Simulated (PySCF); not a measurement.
# [Nd(PH3)]3+: forces at shaken geometries

How stiff is [Nd(PH3)]3+? Its atoms are displaced at random by several amounts. It is a constructed species; whether it can be made isn't addressed.

Computed with PySCF 2.14.0. Level: TPSS, Nd lcecp-1-SVP with ECP49, P def2-SVP, H def2-SVP; scalar-relativistic core potentials, no spin–orbit coupling.

3 further runs of the same task are left out: 1 for a known fault of the program, 1 that didn't finish, 1 set aside as unsound or not needed.

## Step 1: The system as given

5 atoms, charge 3, spin multiplicity 1.

Bond lengths: Nd1–P2 3.021 Å, P2–H3 1.426 Å, P2–H4 1.426 Å, P2–H5 1.426 Å. Angles: Nd1–P2–H3 111.6°, Nd1–P2–H4 111.6°, Nd1–P2–H5 111.6°, H3–P2–H4 107.2°, H3–P2–H5 107.2°, H4–P2–H5 107.2°.

As a file:

| atom | x (Å) | y (Å) | z (Å) |
| --- | --- | --- | --- |
| Nd1 | 0.0000 | 0.0000 | -0.5012 |
| P2 | 0.0000 | 0.0000 | 2.5196 |
| H3 | 1.3258 | 0.0000 | 3.0448 |
| H4 | -0.6629 | 1.1482 | 3.0448 |
| H5 | -0.6629 | -1.1482 | 3.0448 |

Formal oxidation states: Nd +3. Each metal's 3 4f electrons lie in its core potential, so multiplicities, spins and levels count the valence alone. An earlier session relaxed this geometry at TPSS, Nd lcecp-1-SVP with ECP49, P def2-SVP, H def2-SVP (singlet, point group C3v).

Its energy there is -375.697152 Eh.

## Step 2: Atoms moved at random, σ = 0.1 Å

run.py (the lines that set the calculation) reads:

```python
mol = gto.M(atom='''
Nd    -0.10289     0.11656    -0.48549
P      0.07981     0.02087     2.49276
H      1.43079     0.01049     3.04627
H     -0.68952     1.07952     3.10230
H     -0.71821    -1.22744     2.99707''',
    basis={'Nd': 'lcecp-1-SVP', 'P': 'def2-SVP', 'H': 'def2-SVP'},
    ecp={'Nd': 'lcecp-1-SVP'},
    charge=3, spin=0)
mf = dft.RKS(mol, xc='TPSS')
mf.grids.atom_grid = (50, 194)  # f atoms: unpruned, at least (60, 302)
mf = mf.density_fit()  # fitting sets: Nd AutoAux, P def2-universal-JKFIT, H def2-universal-JKFIT
mf.conv_tol = 1e-08; mf.max_cycle = 55
mf.kernel(dm0)  # dm0: the density of the relaxed state
```

Command:

```bash
OMP_NUM_THREADS=2 python run.py
```

Standard output:

```text
init E= -375.581439070121
  HOMO = -0.871633158028558  LUMO = -0.759512982091872  gap/eV = 3.05095
cycle= 1 E= -375.686509317821  delta_E= -0.105  |g|= 0.0783  |ddm|= 0.258
  HOMO = -0.827921524739654  LUMO = -0.753815329195598  gap/eV = 2.01653
cycle= 2 E= -375.677498119643  delta_E= 0.00901  |g|= 0.15  |ddm|= 0.441
  HOMO = -0.839397429478311  LUMO = -0.739706998216083  gap/eV = 2.71271
cycle= 3 E= -375.689598529778  delta_E= -0.0121  |g|= 0.0133  |ddm|= 0.317
  HOMO = -0.839620095147389  LUMO = -0.742268930900999  gap/eV = 2.64906
cycle= 4 E= -375.689694081312  delta_E= -9.56e-05  |g|= 0.00331  |ddm|= 0.033
  HOMO = -0.839942919997075  LUMO = -0.742404448840454  gap/eV = 2.65416
cycle= 5 E= -375.689698982069  delta_E= -4.9e-06  |g|= 0.000789  |ddm|= 0.00524
  HOMO = -0.839926299323011  LUMO = -0.742243063566843  gap/eV = 2.65810
cycle= 6 E= -375.689699356267  delta_E= -3.74e-07  |g|= 0.000123  |ddm|= 0.00191
  HOMO = -0.839938974468922  LUMO = -0.742257822314204  gap/eV = 2.65804
cycle= 7 E= -375.689699363142  delta_E= -6.87e-09  |g|= 3.11e-05  |ddm|= 0.000215
  HOMO = -0.839932155606867  LUMO = -0.742251609376106  gap/eV = 2.65802
Extra cycle  E= -375.689699363131  delta_E= 1.11e-11  |g|= 3.09e-05  |ddm|= 8.21e-05
converged SCF energy = -375.689699363131
```

It took 2.4 s on 2 threads of Arm Neoverse V1, shared host.

It gives: E = -375.689699 Eh (+0.203 eV from the relaxed state), HOMO -22.86 eV, LUMO -20.20 eV, Mulliken charge on Nd1 +2.30 e, largest force component 1.451 eV/Å. 

| atom | Fx | Fy | Fz (eV/Å) |
| --- | --- | --- | --- |
| Nd1 | 0.037 | 0.021 | -0.059 |
| P2 | -1.038 | -1.384 | 0.996 |
| H3 | -0.615 | -0.030 | -0.162 |
| H4 | 0.369 | -0.058 | -0.151 |
| H5 | 1.248 | 1.451 | -0.623 |

## Step 3: Atoms moved at random, σ = 0.06 Å

run.py (the lines that set the calculation) reads:

```python
mol = gto.M(atom='''
Nd    -0.00016    -0.00186    -0.51126
P      0.06012    -0.03789     2.56378
H      1.28751     0.03794     2.98004
H     -0.69107     1.08712     3.00796
H     -0.65639    -1.08531     3.11238''',
    basis={'Nd': 'lcecp-1-SVP', 'P': 'def2-SVP', 'H': 'def2-SVP'},
    ecp={'Nd': 'lcecp-1-SVP'},
    charge=3, spin=0)
mf = dft.RKS(mol, xc='TPSS')
mf.grids.atom_grid = (50, 194)  # f atoms: unpruned, at least (60, 302)
mf = mf.density_fit()  # fitting sets: Nd AutoAux, P def2-universal-JKFIT, H def2-universal-JKFIT
mf.conv_tol = 1e-08; mf.max_cycle = 55
mf.kernel(dm0)  # dm0: the density of the relaxed state
```

Command:

```bash
OMP_NUM_THREADS=2 python run.py
```

Standard output:

```text
init E= -375.759340387265
  HOMO = -0.817798778355723  LUMO = -0.736678341818516  gap/eV = 2.20740
cycle= 1 E= -375.684403259221  delta_E= 0.0749  |g|= 0.0699  |ddm|= 0.235
  HOMO = -0.846816495856775  LUMO = -0.732429268222628  gap/eV = 3.11264
cycle= 2 E= -375.67979714929  delta_E= 0.00461  |g|= 0.116  |ddm|= 0.383
  HOMO = -0.835585168878492  LUMO = -0.745171153463538  gap/eV = 2.46029
cycle= 3 E= -375.687059920964  delta_E= -0.00726  |g|= 0.00904  |ddm|= 0.253
  HOMO = -0.836273443280234  LUMO = -0.744749925785643  gap/eV = 2.49048
cycle= 4 E= -375.687091836926  delta_E= -3.19e-05  |g|= 0.00206  |ddm|= 0.0169
  HOMO = -0.83599398147922  LUMO = -0.744841410311488  gap/eV = 2.48039
cycle= 5 E= -375.687093960635  delta_E= -2.12e-06  |g|= 0.000293  |ddm|= 0.0045
  HOMO = -0.835981926444642  LUMO = -0.744794522726998  gap/eV = 2.48134
cycle= 6 E= -375.687094005015  delta_E= -4.44e-08  |g|= 7.09e-05  |ddm|= 0.00061
  HOMO = -0.835994810203768  LUMO = -0.744804869711118  gap/eV = 2.48140
cycle= 7 E= -375.687094006924  delta_E= -1.91e-09  |g|= 1.45e-05  |ddm|= 0.000113
  HOMO = -0.83599390037044  LUMO = -0.74480230460244  gap/eV = 2.48145
Extra cycle  E= -375.68709400692  delta_E= 3.52e-12  |g|= 1.36e-05  |ddm|= 4.34e-05
converged SCF energy = -375.68709400692
```

It took 2.4 s on 2 threads of Arm Neoverse V1, shared host.

It gives: E = -375.687094 Eh (+0.274 eV from the relaxed state), HOMO -22.75 eV, LUMO -20.27 eV, Mulliken charge on Nd1 +2.30 e, largest force component 3.370 eV/Å. 

| atom | Fx | Fy | Fz (eV/Å) |
| --- | --- | --- | --- |
| Nd1 | -0.004 | -0.049 | 0.124 |
| P2 | -3.370 | 0.712 | -1.862 |
| H3 | 3.328 | 0.122 | 1.365 |
| H4 | 0.232 | 0.189 | 0.014 |
| H5 | -0.185 | -0.974 | 0.358 |

## Step 4: Atoms moved at random, σ = 0.06 Å

run.py (the lines that set the calculation) reads:

```python
mol = gto.M(atom='''
Nd    -0.05566     0.02604    -0.57710
P     -0.02222     0.02489     2.56486
H      1.29392    -0.00250     3.03456
H     -0.63885     1.07701     3.04105
H     -0.57719    -1.12544     3.08954''',
    basis={'Nd': 'lcecp-1-SVP', 'P': 'def2-SVP', 'H': 'def2-SVP'},
    ecp={'Nd': 'lcecp-1-SVP'},
    charge=3, spin=0)
mf = dft.RKS(mol, xc='TPSS')
mf.grids.atom_grid = (50, 194)  # f atoms: unpruned, at least (60, 302)
mf = mf.density_fit()  # fitting sets: Nd AutoAux, P def2-universal-JKFIT, H def2-universal-JKFIT
mf.conv_tol = 1e-08; mf.max_cycle = 55
mf.kernel(dm0)  # dm0: the density of the relaxed state
```

Command:

```bash
OMP_NUM_THREADS=2 python run.py
```

Standard output:

```text
init E= -375.74877789763
  HOMO = -0.817339888606828  LUMO = -0.739356632265815  gap/eV = 2.12203
cycle= 1 E= -375.686257830446  delta_E= 0.0625  |g|= 0.0647  |ddm|= 0.212
  HOMO = -0.840831134543478  LUMO = -0.732621604942464  gap/eV = 2.94453
cycle= 2 E= -375.681530193666  delta_E= 0.00473  |g|= 0.111  |ddm|= 0.374
  HOMO = -0.830820768956229  LUMO = -0.745686058634426  gap/eV = 2.31663
cycle= 3 E= -375.688587835214  delta_E= -0.00706  |g|= 0.00964  |ddm|= 0.255
  HOMO = -0.83186991853071  LUMO = -0.745434099720637  gap/eV = 2.35204
cycle= 4 E= -375.688623617573  delta_E= -3.58e-05  |g|= 0.00162  |ddm|= 0.0173
  HOMO = -0.831586436076083  LUMO = -0.745370456824179  gap/eV = 2.34606
cycle= 5 E= -375.688624762182  delta_E= -1.14e-06  |g|= 0.000136  |ddm|= 0.00296
  HOMO = -0.831597001234147  LUMO = -0.745374100242731  gap/eV = 2.34624
cycle= 6 E= -375.688624768586  delta_E= -6.4e-09  |g|= 4.49e-05  |ddm|= 0.000223
  HOMO = -0.831606274103475  LUMO = -0.745371043601376  gap/eV = 2.34658
Extra cycle  E= -375.688624768121  delta_E= 4.65e-10  |g|= 5.2e-05  |ddm|= 0.000155
converged SCF energy = -375.688624768121
```

Run time: 2.2 s. Hardware: 2 threads of Arm Neoverse V1, shared host.

Result: E = -375.688625 Eh (+0.232 eV from the relaxed state), HOMO -22.63 eV, LUMO -20.28 eV, Mulliken charge on Nd1 +2.31 e, largest force component 2.550 eV/Å. 

| atom | Fx | Fy | Fz (eV/Å) |
| --- | --- | --- | --- |
| Nd1 | -0.006 | -0.010 | 0.331 |
| P2 | 1.534 | -1.946 | -1.970 |
| H3 | 0.587 | 0.191 | 0.136 |
| H4 | -1.498 | 2.550 | 1.206 |
| H5 | -0.616 | -0.785 | 0.298 |

## Step 5: The displacements side by side

| σ (Å) | energy rise (eV) | harmonic estimate −½ F·u (eV) | largest force component (eV/Å) |
| --- | --- | --- | --- |
| 0.1 | 0.203 | 0.187 | 1.45 |
| 0.06 | 0.274 | 0.291 | 3.37 |
| 0.06 | 0.232 | 0.248 | 2.55 |

Every displacement raises the energy. For a harmonic well the rise equals −½ F·u; the two differ by at most 8 % here (a move with σ = 0.1 Å), from anharmonicity, the grid and the small forces left at the relaxed point. These are double-zeta-type bases without diffuse functions. Spin–orbit coupling is left out.
